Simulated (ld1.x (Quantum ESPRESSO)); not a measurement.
# A PAW potential for cobalt, from input to tests, part 2 of 2

Aim: build the potential from the settings below, then test how well it stands in for the atom: other configurations, scattering, ghost states and the plane-wave cutoff that it needs.

ld1.x (Quantum ESPRESSO) 7.5; LDA (PW92), scalar-relativistic. Earlier steps stand in the parts before.

**3. Configuration tests**

Co.test.in

```
 &input
   title='Co', zed=27., rel=1, dft='PW', iswitch=2,
   config='[Ar] 3d7 4s2 4p0 4f-2'
 /
 &test
   file_pseudo='Co.UPF', nconf=10,
   configts(1)='3d7 4s2 4p0',
   configts(2)='3d7 4s1 4p0',
   configts(3)='3d7 4s0 4p0',
   configts(4)='3d6 4s0 4p0',
   configts(5)='3d7 4s1 4p1',
   configts(6)='3d7 4s0 4p1',
   configts(7)='3d6 4s2 4p0',
   configts(8)='3d7.5 4s1.5 4p0',
   configts(9)='3d7 4s2 4p0', lsdts(9)=1,
   configts(10)='3d7 4s1 4p0', lsdts(10)=1
 /
```

Run with:

```console
$ ld1.x < Co.test.in > Co.test.out
```

Co.test.out, the pseudopotential blocks:

```text
     ---------------------- Testing the pseudopotential ----------------------

     Co
     scalar relativistic calculation

     atomic number is 27.00   valence charge is  9.00
     dft =SLA  PW   NOGX NOGC   lsd =0 sic =0 latt =0  beta=0.20 tr2=1.0E-14
     mesh =1193 r(mesh) =  99.89935 xmin = -7.00 dx = 0.01250

     n l     nl             e AE (Ry)        e PS (Ry)    De AE-PS (Ry)
     3 2     3D   1( 7.00)       -0.62189       -0.62190        0.00001
     1 0     4S   1( 2.00)       -0.41701       -0.41701        0.00000
     2 1     4P   1( 0.00)       -0.10190       -0.10190       -0.00000

     eps = 7.0E-15  iter =  4

     Etot =   -2781.554957 Ry,   -1390.777478 Ha,  -37844.983144 eV
     Etotps =  -156.679797 Ry,     -78.339898 Ha,   -2131.737235 eV

     Ekin =     117.289922 Ry,      58.644961 Ha,    1595.810690 eV
     Encl =    -215.995812 Ry,    -107.997906 Ha,   -2938.772732 eV
     Ehrt =      55.823403 Ry,      27.911702 Ha,     759.516096 eV
     Ecxc =    -113.797311 Ry,     -56.898655 Ha,   -1548.291289 eV
     (Ecc =     -16.671130 Ry,      -8.335565 Ha,    -226.822278 eV)

     ---------------------- End of pseudopotential test ----------------------

     ---------------------- Testing the pseudopotential ----------------------

     Co
     scalar relativistic calculation

     atomic number is 27.00   valence charge is  9.00
     dft =SLA  PW   NOGX NOGC   lsd =0 sic =0 latt =0  beta=0.20 tr2=1.0E-14
     mesh =1193 r(mesh) =  99.89935 xmin = -7.00 dx = 0.01250

     n l     nl             e AE (Ry)        e PS (Ry)    De AE-PS (Ry)
     3 2     3D   1( 7.00)       -1.27061       -1.26985       -0.00077
     1 0     4S   1( 1.00)       -0.96085       -0.96105        0.00020
     2 1     4P   1( 0.00)       -0.56409       -0.56423        0.00014

     eps = 4.8E-15  iter =  9

     Etot =   -2780.872242 Ry,   -1390.436121 Ha,  -37835.694338 eV
     Etotps =  -155.996924 Ry,     -77.998462 Ha,   -2122.446274 eV
     dEtot_ae =       0.682715 Ry
     dEtot_ps =       0.682873 Ry,   Delta E=      -0.000158 Ry

     Ekin =     116.798925 Ry,      58.399462 Ha,    1589.130326 eV
     Encl =    -209.752845 Ry,    -104.876422 Ha,   -2853.832836 eV
     Ehrt =      50.351270 Ry,      25.175635 Ha,     685.063924 eV
     Ecxc =    -113.394274 Ry,     -56.697137 Ha,   -1542.807688 eV
     (Ecc =     -16.671130 Ry,      -8.335565 Ha,    -226.822278 eV)

     ---------------------- End of pseudopotential test ----------------------

     ---------------------- Testing the pseudopotential ----------------------

     Co
     scalar relativistic calculation

     atomic number is 27.00   valence charge is  9.00
     dft =SLA  PW   NOGX NOGC   lsd =0 sic =0 latt =0  beta=0.20 tr2=1.0E-14
     mesh =1193 r(mesh) =  99.89935 xmin = -7.00 dx = 0.01250

     n l     nl             e AE (Ry)        e PS (Ry)    De AE-PS (Ry)
     3 2     3D   1( 7.00)       -2.01353       -2.01257       -0.00096
     1 0     4S   1( 0.00)       -1.55146       -1.55225        0.00079
     2 1     4P   1( 0.00)       -1.08031       -1.08110        0.00079

     eps = 6.9E-17  iter =  7

     Etot =   -2779.617021 Ry,   -1389.808511 Ha,  -37818.616190 eV
     Etotps =  -154.741155 Ry,     -77.370577 Ha,   -2105.360662 eV
     dEtot_ae =       1.937935 Ry
     dEtot_ps =       1.938642 Ry,   Delta E=      -0.000707 Ry

     Ekin =     115.688515 Ry,      57.844258 Ha,    1574.022434 eV
     Encl =    -202.192643 Ry,    -101.096322 Ha,   -2750.971055 eV
     Ehrt =      44.731222 Ry,      22.365611 Ha,     608.599281 eV
     Ecxc =    -112.968249 Ry,     -56.484124 Ha,   -1537.011322 eV
     (Ecc =     -16.671130 Ry,      -8.335565 Ha,    -226.822278 eV)

     ---------------------- End of pseudopotential test ----------------------

     ---------------------- Testing the pseudopotential ----------------------

     Co
     scalar relativistic calculation

     atomic number is 27.00   valence charge is  9.00
     dft =SLA  PW   NOGX NOGC   lsd =0 sic =0 latt =0  beta=0.20 tr2=1.0E-14
     mesh =1193 r(mesh) =  99.89935 xmin = -7.00 dx = 0.01250

     n l     nl             e AE (Ry)        e PS (Ry)    De AE-PS (Ry)
     3 2     3D   1( 6.00)       -3.34281       -3.38584        0.04302  !
     1 0     4S   1( 0.00)       -2.38535       -2.39204        0.00669  !
     2 1     4P   1( 0.00)       -1.81814       -1.82554        0.00740  !

     eps = 9.7E-17  iter = 11

     Etot =   -2776.956855 Ry,   -1388.478427 Ha,  -37782.422782 eV
     Etotps =  -152.063667 Ry,     -76.031834 Ha,   -2068.931594 eV
     dEtot_ae =       4.598102 Ry
     dEtot_ps =       4.616129 Ry,   Delta E=      -0.018028 Ry

     Ekin =     109.784398 Ry,      54.892199 Ha,    1493.692827 eV
     Encl =    -185.911194 Ry,     -92.955597 Ha,   -2529.450649 eV
     Ehrt =      35.614989 Ry,      17.807494 Ha,     484.566610 eV
     Ecxc =    -111.551861 Ry,     -55.775930 Ha,   -1517.740382 eV
     (Ecc =     -16.671130 Ry,      -8.335565 Ha,    -226.822278 eV)

     ---------------------- End of pseudopotential test ----------------------

     ---------------------- Testing the pseudopotential ----------------------

     Co
     scalar relativistic calculation

     atomic number is 27.00   valence charge is  9.00
     dft =SLA  PW   NOGX NOGC   lsd =0 sic =0 latt =0  beta=0.20 tr2=1.0E-14
     mesh =1193 r(mesh) =  99.89935 xmin = -7.00 dx = 0.01250

     n l     nl             e AE (Ry)        e PS (Ry)    De AE-PS (Ry)
     3 2     3D   1( 7.00)       -0.75354       -0.75325       -0.00029
     1 0     4S   1( 1.00)       -0.50221       -0.50228        0.00006
     2 1     4P   1( 1.00)       -0.16583       -0.16584        0.00001

     eps = 6.2E-15  iter = 12

     Etot =   -2781.229569 Ry,   -1390.614784 Ha,  -37840.556017 eV
     Etotps =  -156.354351 Ry,     -78.177175 Ha,   -2127.309313 eV
     dEtot_ae =       0.325388 Ry
     dEtot_ps =       0.325446 Ry,   Delta E=      -0.000058 Ry

     Ekin =     117.057453 Ry,      58.528727 Ha,    1592.647789 eV
     Encl =    -214.439409 Ry,    -107.219705 Ha,   -2917.596798 eV
     Ehrt =      54.708410 Ry,      27.354205 Ha,     744.345838 eV
     Ecxc =    -113.680805 Ry,     -56.840402 Ha,   -1546.706143 eV
     (Ecc =     -16.671130 Ry,      -8.335565 Ha,    -226.822278 eV)

     ---------------------- End of pseudopotential test ----------------------

     ---------------------- Testing the pseudopotential ----------------------

     Co
     scalar relativistic calculation

     atomic number is 27.00   valence charge is  9.00
     dft =SLA  PW   NOGX NOGC   lsd =0 sic =0 latt =0  beta=0.20 tr2=1.0E-14
     mesh =1193 r(mesh) =  99.89935 xmin = -7.00 dx = 0.01250

     n l     nl             e AE (Ry)        e PS (Ry)    De AE-PS (Ry)
     3 2     3D   1( 7.00)       -1.37985       -1.37886       -0.00099
     1 0     4S   1( 0.00)       -1.02971       -1.02992        0.00021
     2 1     4P   1( 1.00)       -0.62413       -0.62427        0.00014

     eps = 5.4E-15  iter = 11

     Etot =   -2780.471562 Ry,   -1390.235781 Ha,  -37830.242813 eV
     Etotps =  -155.596145 Ry,     -77.798073 Ha,   -2116.993403 eV
     dEtot_ae =       1.083394 Ry
     dEtot_ps =       1.083652 Ry,   Delta E=      -0.000257 Ry

     Ekin =     116.463818 Ry,      58.231909 Ha,    1584.570963 eV
     Encl =    -208.264725 Ry,    -104.132363 Ha,   -2833.585939 eV
     Ehrt =      49.496273 Ry,      24.748136 Ha,     673.431098 eV
     Ecxc =    -113.291510 Ry,     -56.645755 Ha,   -1541.409525 eV
     (Ecc =     -16.671130 Ry,      -8.335565 Ha,    -226.822278 eV)

     ---------------------- End of pseudopotential test ----------------------

     ---------------------- Testing the pseudopotential ----------------------

     Co
     scalar relativistic calculation

     atomic number is 27.00   valence charge is  9.00
     dft =SLA  PW   NOGX NOGC   lsd =0 sic =0 latt =0  beta=0.20 tr2=1.0E-14
     mesh =1193 r(mesh) =  99.89935 xmin = -7.00 dx = 0.01250

     n l     nl             e AE (Ry)        e PS (Ry)    De AE-PS (Ry)
     3 2     3D   1( 6.00)       -1.69687       -1.72425        0.02738  !
     1 0     4S   1( 2.00)       -1.08704       -1.08824        0.00120
     2 1     4P   1( 0.00)       -0.64916       -0.65031        0.00115

     eps = 8.9E-15  iter = 16

     Etot =   -2780.418425 Ry,   -1390.209213 Ha,  -37829.519845 eV
     Etotps =  -155.532264 Ry,     -77.766132 Ha,   -2116.124259 eV
     dEtot_ae =       1.136531 Ry
     dEtot_ps =       1.147533 Ry,   Delta E=      -0.011001 Ry

     Ekin =     113.797943 Ry,      56.898971 Ha,    1548.299890 eV
     Encl =    -203.835467 Ry,    -101.917733 Ha,   -2773.322811 eV
     Ehrt =      47.153984 Ry,      23.576992 Ha,     641.562639 eV
     Ecxc =    -112.648725 Ry,     -56.324362 Ha,   -1532.663977 eV
     (Ecc =     -16.671130 Ry,      -8.335565 Ha,    -226.822278 eV)

     ---------------------- End of pseudopotential test ----------------------

     ---------------------- Testing the pseudopotential ----------------------

     Co
     scalar relativistic calculation

     atomic number is 27.00   valence charge is  9.00
     dft =SLA  PW   NOGX NOGC   lsd =0 sic =0 latt =0  beta=0.20 tr2=1.0E-14
     mesh =1193 r(mesh) =  99.89935 xmin = -7.00 dx = 0.01250

     n l     nl             e AE (Ry)        e PS (Ry)    De AE-PS (Ry)
     3 2     3D   1( 7.50)       -0.46341       -0.45902       -0.00439
     1 0     4S   1( 1.50)       -0.37546       -0.37625        0.00079
     2 1     4P   1( 0.00)       -0.08301       -0.08344        0.00042

     eps = 6.7E-15  iter = 11

     Etot =   -2781.627307 Ry,   -1390.813653 Ha,  -37845.967519 eV
     Etotps =  -156.750656 Ry,     -78.375328 Ha,   -2132.701323 eV
     dEtot_ae =      -0.072350 Ry
     dEtot_ps =      -0.070859 Ry,   Delta E=      -0.001491 Ry

     Ekin =     118.143947 Ry,      59.071973 Ha,    1607.430282 eV
     Encl =    -217.935795 Ry,    -108.967897 Ha,   -2965.167544 eV
     Ehrt =      57.098960 Ry,      28.549480 Ha,     776.870928 eV
     Ecxc =    -114.057768 Ry,     -57.028884 Ha,   -1551.834989 eV
     (Ecc =     -16.671130 Ry,      -8.335565 Ha,    -226.822278 eV)

     ---------------------- End of pseudopotential test ----------------------

     ---------------------- Testing the pseudopotential ----------------------

     Co
     scalar relativistic calculation

     atomic number is 27.00   valence charge is  9.00
     dft =SLA  PW   NOGX NOGC   lsd =1 sic =0 latt =0  beta=0.20 tr2=1.0E-14
     mesh =1193 r(mesh) =  99.89935 xmin = -7.00 dx = 0.01250

     n l     nl             e AE (Ry)        e PS (Ry)    De AE-PS (Ry)
     3 2     3D   1( 5.00)       -0.70581       -0.70443       -0.00138
     1 0     4S   1( 1.00)       -0.43535       -0.43567        0.00032
     2 1     4P   1( 0.00)       -0.10885       -0.10898        0.00013
     3 2     3D   2( 2.00)       -0.50489       -0.50451       -0.00039
     1 0     4S   2( 1.00)       -0.39574       -0.39561       -0.00013
     2 1     4P   2( 0.00)       -0.09521       -0.09521        0.00000

     eps = 2.3E-15  iter = 16

     Etot =   -2781.705800 Ry,   -1390.852900 Ha,  -37847.035468 eV
     Etotps =  -156.829918 Ry,     -78.414959 Ha,   -2133.779733 eV
     dEtot_ae =      -0.150843 Ry
     dEtot_ps =      -0.150121 Ry,   Delta E=      -0.000722 Ry

     Ekin =     117.631078 Ry,      58.815539 Ha,    1600.452354 eV
     Encl =    -216.391929 Ry,    -108.195965 Ha,   -2944.162184 eV
     Ehrt =      55.915819 Ry,      27.957910 Ha,     760.773481 eV
     Ecxc =    -113.984886 Ry,     -56.992443 Ha,   -1550.843385 eV
     (Ecc =     -16.671130 Ry,      -8.335565 Ha,    -226.822278 eV)

     ---------------------- End of pseudopotential test ----------------------

     ---------------------- Testing the pseudopotential ----------------------

     Co
     scalar relativistic calculation

     atomic number is 27.00   valence charge is  9.00
     dft =SLA  PW   NOGX NOGC   lsd =1 sic =0 latt =0  beta=0.20 tr2=1.0E-14
     mesh =1193 r(mesh) =  99.89935 xmin = -7.00 dx = 0.01250

     n l     nl             e AE (Ry)        e PS (Ry)    De AE-PS (Ry)
     3 2     3D   1( 5.00)       -1.35445       -1.35251       -0.00194
     1 0     4S   1( 1.00)       -1.00679       -1.00719        0.00040
     2 1     4P   1( 0.00)       -0.59753       -0.59780        0.00027
     3 2     3D   2( 2.00)       -1.13250       -1.13142       -0.00109
     1 0     4S   2( 0.00)       -0.88033       -0.88034        0.00000
     2 1     4P   2( 0.00)       -0.50376       -0.50381        0.00005

     eps = 3.9E-16  iter = 10

     Etot =   -2781.069191 Ry,   -1390.534596 Ha,  -37838.373973 eV
     Etotps =  -156.193340 Ry,     -78.096670 Ha,   -2125.118655 eV
     dEtot_ae =       0.485765 Ry
     dEtot_ps =       0.486457 Ry,   Delta E=      -0.000692 Ry

     Ekin =     117.156683 Ry,      58.578342 Ha,    1593.997880 eV
     Encl =    -210.226950 Ry,    -105.113475 Ha,   -2860.283368 eV
     Ehrt =      50.506900 Ry,      25.253450 Ha,     687.181378 eV
     Ecxc =    -113.629973 Ry,     -56.814987 Ha,   -1546.014546 eV
     (Ecc =     -16.671130 Ry,      -8.335565 Ha,    -226.822278 eV)

     ---------------------- End of pseudopotential test ----------------------
```

Excitation and ionisation energies from 3d7 4s2 4p0, with the error of the potential. Spin-polarised rows fill open shells by Hund's rule and count from the unpolarised reference.

```tsv
valence configuration	charge	ΔE all-electron (eV)	error AE − PS (meV)
3d7 4s1 4p0	+1	9.289	-2.1
3d7 4s0 4p0	+2	26.367	-9.6
3d6 4s0 4p0	+3	62.560	-245
3d7 4s1 4p1	0	4.427	-0.8
3d7 4s0 4p1	+1	14.740	-3.5
3d6 4s2 4p0	+1	15.463	-150
3d7.5 4s1.5 4p0	0	-0.984	-20
3d7 4s2 4p0 (spin-polarised)	0	-2.052	-9.8
3d7 4s1 4p0 (spin-polarised)	+1	6.609	-9.4
```

**4. Logarithmic derivatives**

Taken from the files of the generation run. The phase is arctan(r·u′/u) with u = r·R, unwrapped, with energies in Ry. A pole is an energy at which the radial function vanishes at the test radius. The pseudo phase is shifted by a multiple of π to meet the all-electron one at the reference energy. Levels narrower than the energy grid can be missing from the poles. Left out: f, where the overlap operator is not positive , so their phases aren't trusted. The last column is the largest difference on the grid between −1 and +1 Ry.

```tsv
channel	radius (bohr)	reference (Ry)	poles AE	poles PS	window around the reference with phases within 0.05 rad (Ry)	largest difference near zero (rad)
s	2.85	-0.42	0.77	-2.79, 0.77	-2.8 to 3.6	0.000
p	2.85	-0.10	1.66	1.66	below 4.2	0.001
d	2.85	-0.62	-0.56, 3.28	-0.56, 3.28	the whole range	0.001
```

Phases (rad) along the scan:

```csv
E (Ry),p AE,p PS,d AE,d PS
-3.00,1.353,1.353,1.373,1.373
-2.52,1.330,1.329,1.356,1.356
-2.04,1.297,1.297,1.333,1.333
-1.56,1.248,1.247,1.297,1.297
-1.08,1.161,1.161,1.223,1.223
-0.60,0.971,0.970,-1.372,-1.372
-0.12,0.329,0.329,-1.887,-1.887
0.36,-0.932,-0.932,-2.054,-2.055
0.84,-1.355,-1.356,-2.427,-2.428
1.32,-1.507,-1.508,-3.510,-3.511
1.80,-1.592,-1.593,-4.278,-4.279
2.28,-1.658,-1.658,-4.523,-4.523
2.76,-1.724,-1.724,-4.636,-4.636
3.24,-1.810,-1.810,-4.708,-4.708
3.72,-1.962,-1.964,-4.764,-4.764
4.20,-2.374,-2.413,-4.821,-4.820
4.68,-3.591,-3.790,-4.890,-4.889
```

**5. Cutoff and ghost test in a Bessel basis**

This step uses the generator's waves and projectors in a separate script. Basis: spherical Bessel functions vanishing at 20 bohr, q² up to the cutoff; potential fixed at the reference.

No cutoffs are read. The overlap operator is not positive in f (lowest eigenvalue -377.676), so the test is not defined there. Ghost test: ghost state, bound below the all-electron valence or empty levels of the same l: s at -36.3 eV (f not tested).

**6. Summary of results**

What follows sums up all 2 parts.

| quantity | value |
| --- | --- |
| cutoffs | not determined |
| bound ghosts | s at -36.28 eV |
| largest test error (AE − PS), unpolarised tests | -245 meV, for 3d6 4s0 4p0 |
| largest phase difference near zero energy, channels read | 0.001 rad |
| lowest eigenvalue of the overlap (Bessel basis) | -377.676 (f) |
| density cutoff estimated by the generator | 488 Ry |

It has a bound ghost (s), a state that the atom doesn't have, and that rules the file out. The overlap operator is not positive definite in f, so a plane-wave run would break down once the basis is large enough. The worst unpolarised test, 3d6 4s0 4p0, is off by 245 meV on 62.6 eV; by total energies transferability rates as poor. That test lies far up in energy; among those under 40 eV, nearer to bonding, the largest error is 150 meV. No cutoffs are read. Near zero energy the phases of the channels with partial waves that could be evaluated agree within 0.001 rad. The pseudo curves have a pole with no partner nearby in the atom's: s at -2.79 Ry. These are tests on the free atom; a crystal test is still owed.

The run behind this took 2.5 s of wall time on one thread (processor not recorded).
